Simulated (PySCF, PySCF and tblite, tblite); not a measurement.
# C2H6N2OSi: a path driven as rotation about a bond, and NMR exchange

Aim: the barrier and rate of rotation about a bond in C2H6N2OSi (`[H]/N=C\[SiH2]NC=O`), and what it does to NMR lines.

Programs: PySCF 2.14.0 with density-fitted response routines of our own, and tblite 0.8.0. All values are computed, except where a source is named. Atoms count from 0 throughout.

## Step 1: The starting structure

12 atoms, charge 0, multiplicity 1; geometry from: force field or distance geometry start.

Bonds of the start (Å): C1–H7 1.09, C1–Si2 1.90, C4–H11 1.10, C4–O5 1.22, N0–C1 1.29, N0–H6 1.02, N3–C4 1.37, N3–H10 1.00, Si2–H8 1.48, Si2–H9 1.48, Si2–N3 1.75.

## Step 2: GFN2-xTB relaxation, start minimum

The job: settings as JSON, then the geometry in Å.

```
{"job": {"xc": "GFN2-xTB", "basis": "xTB", "kind": "relax"}, "charge": 0, "multiplicity": 1}
N     -2.199300     1.323100     0.493000
C     -2.025900     0.154700    -0.023900
Si    -0.379100    -0.791800     0.104900
N      0.927700     0.373200     0.039000
C      2.212400    -0.034700     0.283000
O      2.589300    -1.128600     0.658400
H     -1.378700     1.669300     0.993800
H     -2.828600    -0.344400    -0.558800
H     -0.239200    -1.699300    -1.060500
H     -0.332100    -1.538600     1.382900
H      0.730200     1.237900    -0.420500
H      2.924400     0.778400     0.066200
```

Started as:

```console
$ OMP_NUM_THREADS=1 python ens_run.py task.json out
```

This one command runs the whole study; its stages follow in the order run.

The log of the run:

```text
step      E/eV     max force
  0    -515.54175    1.959
  1    -515.61079    1.960
  2    -515.67038    0.695
  3    -515.70564    0.563
  4    -515.71989    0.507
  5    -515.72797    0.274
  6    -515.73388    0.276
  7    -515.73954    0.232
  8    -515.74265    0.154
  9    -515.74462    0.136
 10    -515.74660    0.132
 11    -515.74895    0.216
 12    -515.75148    0.206
 13    -515.75332    0.102
 14    -515.75424    0.089
 15    -515.75487    0.082
 16    -515.75553    0.100
 17    -515.75613    0.066
 18    -515.75673    0.070
 19    -515.75748    0.112
 20    -515.75851    0.137
 21    -515.75963    0.140
 22    -515.76044    0.076
 23    -515.76084    0.051
 24    -515.76115    0.054
 25    -515.76155    0.088
 26    -515.76199    0.085
 27    -515.76236    0.056
 28    -515.76263    0.055
 29    -515.76288    0.052
 30    -515.76317    0.066
 31    -515.76345    0.052
 32    -515.76367    0.046
 33    -515.76385    0.039
 34    -515.76404    0.049
 35    -515.76429    0.060
 36    -515.76460    0.050
 37    -515.76488    0.047
 38    -515.76510    0.042
 39    -515.76528    0.043
 40    -515.76551    0.047
 41    -515.76586    0.060
 42    -515.76632    0.073
 43    -515.76673    0.065
 44    -515.76703    0.038
 45    -515.76723    0.036
 46    -515.76739    0.033
 47    -515.76758    0.045
 48    -515.76778    0.036
 49    -515.76799    0.041
 50    -515.76825    0.047
 51    -515.76852    0.047
 52    -515.76878    0.089
 53    -515.76900    0.049
 54    -515.76919    0.025
 55    -515.76924    0.023
 56    -515.76931    0.023
 57    -515.76934    0.018
 58    -515.76936    0.014
 59    -515.76937    0.010
 60    -515.76939    0.012
 61    -515.76940    0.009
 62    -515.76941    0.012
 63    -515.76942    0.013
 64    -515.76944    0.011
 65    -515.76945    0.010
 66    -515.76946    0.008
 67    -515.76946    0.007
 68    -515.76947    0.008
 69    -515.76947    0.012
 70    -515.76949    0.011
 71    -515.76949    0.007
 72    -515.76950    0.004
 73    -515.76950    0.005
 74    -515.76950    0.006
 75    -515.76951    0.007
 76    -515.76951    0.007
 77    -515.76952    0.006
 78    -515.76952    0.007
 79    -515.76953    0.006
 80    -515.76953    0.004
 81    -515.76954    0.002
```

Gain 0.228 eV; displacement 0.16 Å root mean square.

## Step 3: Relaxed scan, rotation

The job: settings as JSON, then the geometry in Å.

```
{"job": {"xc": "GFN2-xTB", "basis": "xTB", "coordinate": [["t", [5, 4, 3, 2], 0.25], ["t", [5, 4, 3, 10], 0.25], ["t", [11, 4, 3, 2], 0.25], ["t", [11, 4, 3, 10], 0.25]], "kind": "drive"}, "charge": 0, "multiplicity": 1}
N     -2.224070     1.287226     0.401028
C     -1.951224     0.136702    -0.030306
Si    -0.323316    -0.854479     0.143379
N      0.907651     0.401930     0.048245
C      2.165765    -0.043656     0.191396
O      2.400976    -1.209875     0.389050
H     -1.465129     1.752467     0.901965
H     -2.776628    -0.350367    -0.546340
H     -0.169236    -1.764600    -0.984329
H     -0.267433    -1.459642     1.469255
H      0.749906     1.378362    -0.145019
H      2.953936     0.725247     0.119203
```

The log of the run:

```text
point  coordinate     E/eV
  0     14.600     -515.72260
  1     29.100     -515.59652
  2     43.800     -515.41865
  3     58.900     -515.22210
  4     74.800     -515.07538
  5     91.100     -515.08023
  6    106.700     -515.18831
  7    121.900     -515.34335
  8    136.800     -515.50138
  9    151.500     -515.63041
 10    166.000     -515.71370
 11    180.300     -515.73211
```

The highest point is number 4, 14.9 kcal/mol above the first.

## Step 4: Nudged elastic band, leg 1

Changed since step 3:

```diff
@@ -1,2 +1,2 @@
-{"job": {"xc": "GFN2-xTB", "basis": "xTB", "coordinate": [["t", [5, 4, 3, 2], 0.25], ["t", [5, 4, 3, 10], 0.25], ["t", [11, 4, 3, 2], 0.25], ["t", [11, 4, 3, 10], 0.25]], "kind": "drive"}, "charge": 0, "multiplicity": 1}
+{"job": {"xc": "GFN2-xTB", "basis": "xTB", "kind": "neb"}, "charge": 0, "multiplicity": 1}
 N     -2.224070     1.287226     0.401028
```

The log of the run:

```text
image   E - E0 / eV
  0       0.0000
  1       0.1770
  2       0.7096
  3       0.5455
  4       0.2487
  5       0.0673
  6       0.0321
```

The highest point is number 2, 16.4 kcal/mol above the first.

## Step 5: Saddle search, leg 1

The job: settings as JSON, then the geometry in Å.

```
{"job": {"xc": "GFN2-xTB", "basis": "xTB", "kind": "saddle"}, "charge": 0, "multiplicity": 1}
N     -2.143951     1.378255     0.159482
C     -1.975077     0.163951    -0.120936
Si    -0.372647    -0.867445    -0.007832
N      0.859817     0.360374    -0.082494
C      2.200812     0.005020     0.112337
O      2.836845    -0.730988    -0.578158
H     -1.302319     1.863153     0.475377
H     -2.876752    -0.352863    -0.444623
H     -0.379959    -1.896805    -1.049115
H     -0.229311    -1.441339     1.329198
H      0.758771     1.047588    -0.817649
H      2.623772     0.471098     1.024414
```

The log of the run:

```text
step      E/eV     max force
  0    -515.05998   0.0469
  1    -515.06323   0.0844
  2    -515.06370   0.0237
  3    -515.06376   0.0540
  4    -515.06386   0.0136
  5    -515.06387   0.0108
  6    -515.06388   0.0000
lowest wavenumbers (cm-1): -447.5 58.9 89.6 100.0 156.0 377.9
```

Point group C1; 1 imaginary mode, 448i cm⁻¹, carried by H10, H11, C4, O5. Steps downhill from it reached both ends.

## Step 6: Saddle search, other pyramid

The job: settings as JSON, then the geometry in Å.

```
{"job": {"xc": "GFN2-xTB", "basis": "xTB", "kind": "saddle"}, "charge": 0, "multiplicity": 1}
N     -2.112805     1.119704    -0.881551
C     -1.363381     2.083566    -0.580793
Si     0.513688     2.079063    -0.239668
N      0.859632     0.383346    -0.029561
C      2.196415    -0.004480     0.130939
O      2.797345    -0.745598    -0.584792
H     -1.639846     0.216681    -0.945072
H     -1.867504     3.046779    -0.526391
H      0.796464     2.958602     0.895529
H      1.257637     2.463514    -1.437387
H      0.258976    -0.099479     0.626052
H      2.651740     0.437851     1.038728
```

The log of the run:

```text
step      E/eV     max force
  0    -514.94623   0.4437
  1    -514.97286   0.3313
  2    -514.97660   0.1947
  3    -514.97895   0.1537
  4    -514.98003   0.1007
  5    -514.98045   0.1110
  6    -514.98066   0.1694
  7    -514.98098   0.0446
  8    -514.98109   0.0102
  9    -514.98110   0.0210
 10    -514.98111   0.0051
 11    -514.98111   0.0010
lowest wavenumbers (cm-1): -587.9 46.6 61.2 82.9 113.9 206.4
```

Point group C1; 1 imaginary mode, 588i cm⁻¹, carried by H10, H11. Steps downhill from it reached both ends.

## Step 7: Shieldings, start: PBE0/pcSseg-1

The job: settings as JSON, then the geometry in Å.

```
{"job": {"kind": "nmr", "xc": "PBE0", "basis": "pcSseg-1", "pop": false}, "charge": 0, "multiplicity": 1}
N     -2.224070     1.287226     0.401028
C     -1.951224     0.136702    -0.030306
Si    -0.323316    -0.854479     0.143379
N      0.907651     0.401930     0.048245
C      2.165765    -0.043656     0.191396
O      2.400976    -1.209875     0.389050
H     -1.465129     1.752467     0.901965
H     -2.776628    -0.350367    -0.546340
H     -0.169236    -1.764600    -0.984329
H     -0.267433    -1.459642     1.469255
H      0.749906     1.378362    -0.145019
H      2.953936     0.725247     0.119203
```

The log of the run:

```text
coarse grid: 10728 points
cycle   1  E = -553.4006037523  dE =  8.559e-01  |g| = 8.361e-01  |ddm| = 3.119e+00
cycle   2  E = -552.9013817824  dE =  4.992e-01  |g| = 1.769e+00  |ddm| = 2.157e+00
cycle   3  E = -553.5331055668  dE = -6.317e-01  |g| = 2.098e-01  |ddm| = 1.666e+00
cycle   4  E = -553.5403523569  dE = -7.247e-03  |g| = 1.024e-01  |ddm| = 2.124e-01
cycle   5  E = -553.5423130466  dE = -1.961e-03  |g| = 2.719e-02  |ddm| = 7.340e-02
cycle   6  E = -553.5424655098  dE = -1.525e-04  |g| = 9.581e-03  |ddm| = 2.169e-02
cycle   7  E = -553.5424832417  dE = -1.773e-05  |g| = 3.005e-03  |ddm| = 7.040e-03
cycle   8  E = -553.5424851853  dE = -1.944e-06  |g| = 6.058e-04  |ddm| = 2.617e-03
final grid: 99768 points
cycle   9  E = -553.5821294046  dE = -9.396e-06  |g| = 1.182e-02  |ddm| = 1.958e-02
cycle  10  E = -553.5820559992  dE =  7.341e-05  |g| = 2.289e-02  |ddm| = 2.203e-02
cycle  11  E = -553.5821555827  dE = -9.958e-05  |g| = 2.009e-03  |ddm| = 1.555e-02
cycle  12  E = -553.5821564588  dE = -8.761e-07  |g| = 2.193e-04  |ddm| = 1.740e-03
cycle  13  E = -553.5821564652  dE = -6.461e-09  |g| = 1.565e-04  |ddm| = 2.983e-04
cycle  14  E = -553.5821564703  dE = -5.076e-09  |g| = 3.832e-05  |ddm| = 1.102e-04
cycle  15  E = -553.5821564706  dE = -2.948e-10  |g| = 1.348e-05  |ddm| = 3.603e-05
converged SCF energy = -553.5821564706

GIAO shielding tensors (ppm)
atom      isotropic    diamagn.    paramagn.     s11        s22        s33       span
  0 N     -181.307     322.743    -504.050   -659.189   -139.537    254.806    913.996
  1 C       -5.980     259.383    -265.364   -134.853    -19.658    136.571    271.424
  2 Si     411.954     881.629    -469.675    374.640    412.594    448.627     73.987
  3 N      149.283     329.499    -180.217     44.835    161.180    241.833    196.997
  4 C       17.674     244.878    -227.204    -71.240     25.632     98.632    169.873
  5 O     -119.344     401.370    -520.714   -406.107   -238.282    286.356    692.463
  6 H       18.153      36.022     -17.869      2.153     24.854     27.454     25.301
  7 H       22.220      29.046      -6.826     18.113     22.027     26.521      8.407
  8 H       26.792      30.398      -3.606     23.470     24.952     31.953      8.483
  9 H       26.784      30.140      -3.356     24.124     24.814     31.416      7.292
 10 H       27.414      35.384      -7.970     23.172     26.631     32.438      9.267
 11 H       23.213      26.157      -2.944     19.809     22.659     27.172      7.363
```

Wall time 12 s (1 thread of Arm Neoverse V2, shared host); peak memory 0.69 GiB.

In short: HOMO -7.24 eV, LUMO -1.12 eV; dipole 1.92 D.

(Part 1 of 2 ends here.)
